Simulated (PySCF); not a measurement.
**SrO (SMILES [O][Sr]): B3LYP/STO-3G**

What is the vertical singlet–triplet gap of SrO at B3LYP/STO-3G? The job is set up through a Python script.

The results are computed with PySCF 2.14.0.

9 further runs of the same task are left out: 2 that didn't finish, 7 set aside as unsound or not needed.

## (1) The molecule

SrO has 2 atoms, charge 0, and is taken as a singlet. As SMILES, `[O][Sr]`. The coordinates come from a PBE0-D4/def2-TZVP relaxation.

Bond lengths: O1–Sr2 1.912 Å.

## (2) The energy at B3LYP/STO-3G

The input, calc.py:

```python
from pyscf import gto, dft

molecule = gto.Mole()
molecule.atom = 'O 0.000000 0.000000 0.045510; Sr -0.000000 -0.000000 1.957660'
molecule.max_memory = 1860
molecule.basis = 'sto-3g'
molecule.verbose = 3
molecule.build()

calc0 = dft.RKS(molecule, xc='b3lyp')
calc0.conv_tol = 1e-10
calc0.grids.level = 5
calc0.kernel()
if not calc0.converged:
    calc0 = calc0.newton().run(calc0.mo_coeff, calc0.mo_occ)

e_tot = calc0.e_tot
print('E = %.10f Eh' % e_tot)
```

Started as:

```bash
OMP_NUM_THREADS=1 python calc.py
```

The log of the run:

```text
converged SCF energy = -3174.54858194617
E = -3174.5485819462 Eh
```

Wall time 5.1 s (1 thread of Arm Neoverse V1, shared host); peak memory 0.2 GiB.

## (3) The triplet, same level

The input, job.py:

```python
from pyscf import gto, dft

molecule = gto.M(
    atom='O 0.000000 0.000000 0.045510; Sr -0.000000 -0.000000 1.957660',
    max_memory=1860,
    basis='sto-3g',
    verbose=3,
    spin=2,
)

mf = dft.UKS(molecule)
mf.xc = 'b3lyp'
mf.conv_tol = 1e-10
mf.grids.level = 5
mf.kernel()
if not mf.converged:
    mf = mf.newton().run(mf.mo_coeff, mf.mo_occ)

e_tot = mf.e_tot
print(f'total energy: {e_tot:.8f} hartree')
```

Started as:

```bash
OMP_NUM_THREADS=1 python job.py
```

The log of the run:

```text
WARN: HOMO -0.192267791831178 >= LUMO -0.478486720688637

WARN: HOMO 0.189394624236894 >= LUMO 0.189394624236895

WARN: HOMO 0.0179473963908308 >= LUMO 0.00655970717298787

converged SCF energy = -3174.54974921629  <S^2> = 2.004965  2S+1 = 3.0033082
total energy: -3174.54974922 hartree
```

Run time: 4.5 s. Hardware: 1 thread of Arm Neoverse V1, shared host; peak memory 0.2 GiB.

## (4) What came out

At B3LYP/STO-3G:

```
                                        quantity           value
                           singlet: total energy  -3174.54858 Eh
                          singlet: dipole moment          2.85 D
                            singlet: HOMO energy        -0.65 eV
                            singlet: LUMO energy         2.43 eV
                          singlet: HOMO–LUMO gap         3.08 eV
                           triplet: total energy  -3174.54975 Eh
                          triplet: dipole moment          1.18 D
     triplet: HOMO energy (highest over α and β)         0.33 eV
      triplet: LUMO energy (lowest over α and β)         2.36 eV
                                   triplet: ⟨S²⟩           2.005
vertical energy of the triplet above the singlet       -0.032 eV
```

At this shape the triplet lies 0.03 eV (0.7 kcal/mol) below the singlet. In a minimal basis such a difference can be off by several eV, whatever the method. Relativity is left out (singlet) although the molecule holds a heavy atom. Relativity is left out (triplet) although the molecule holds a heavy atom.
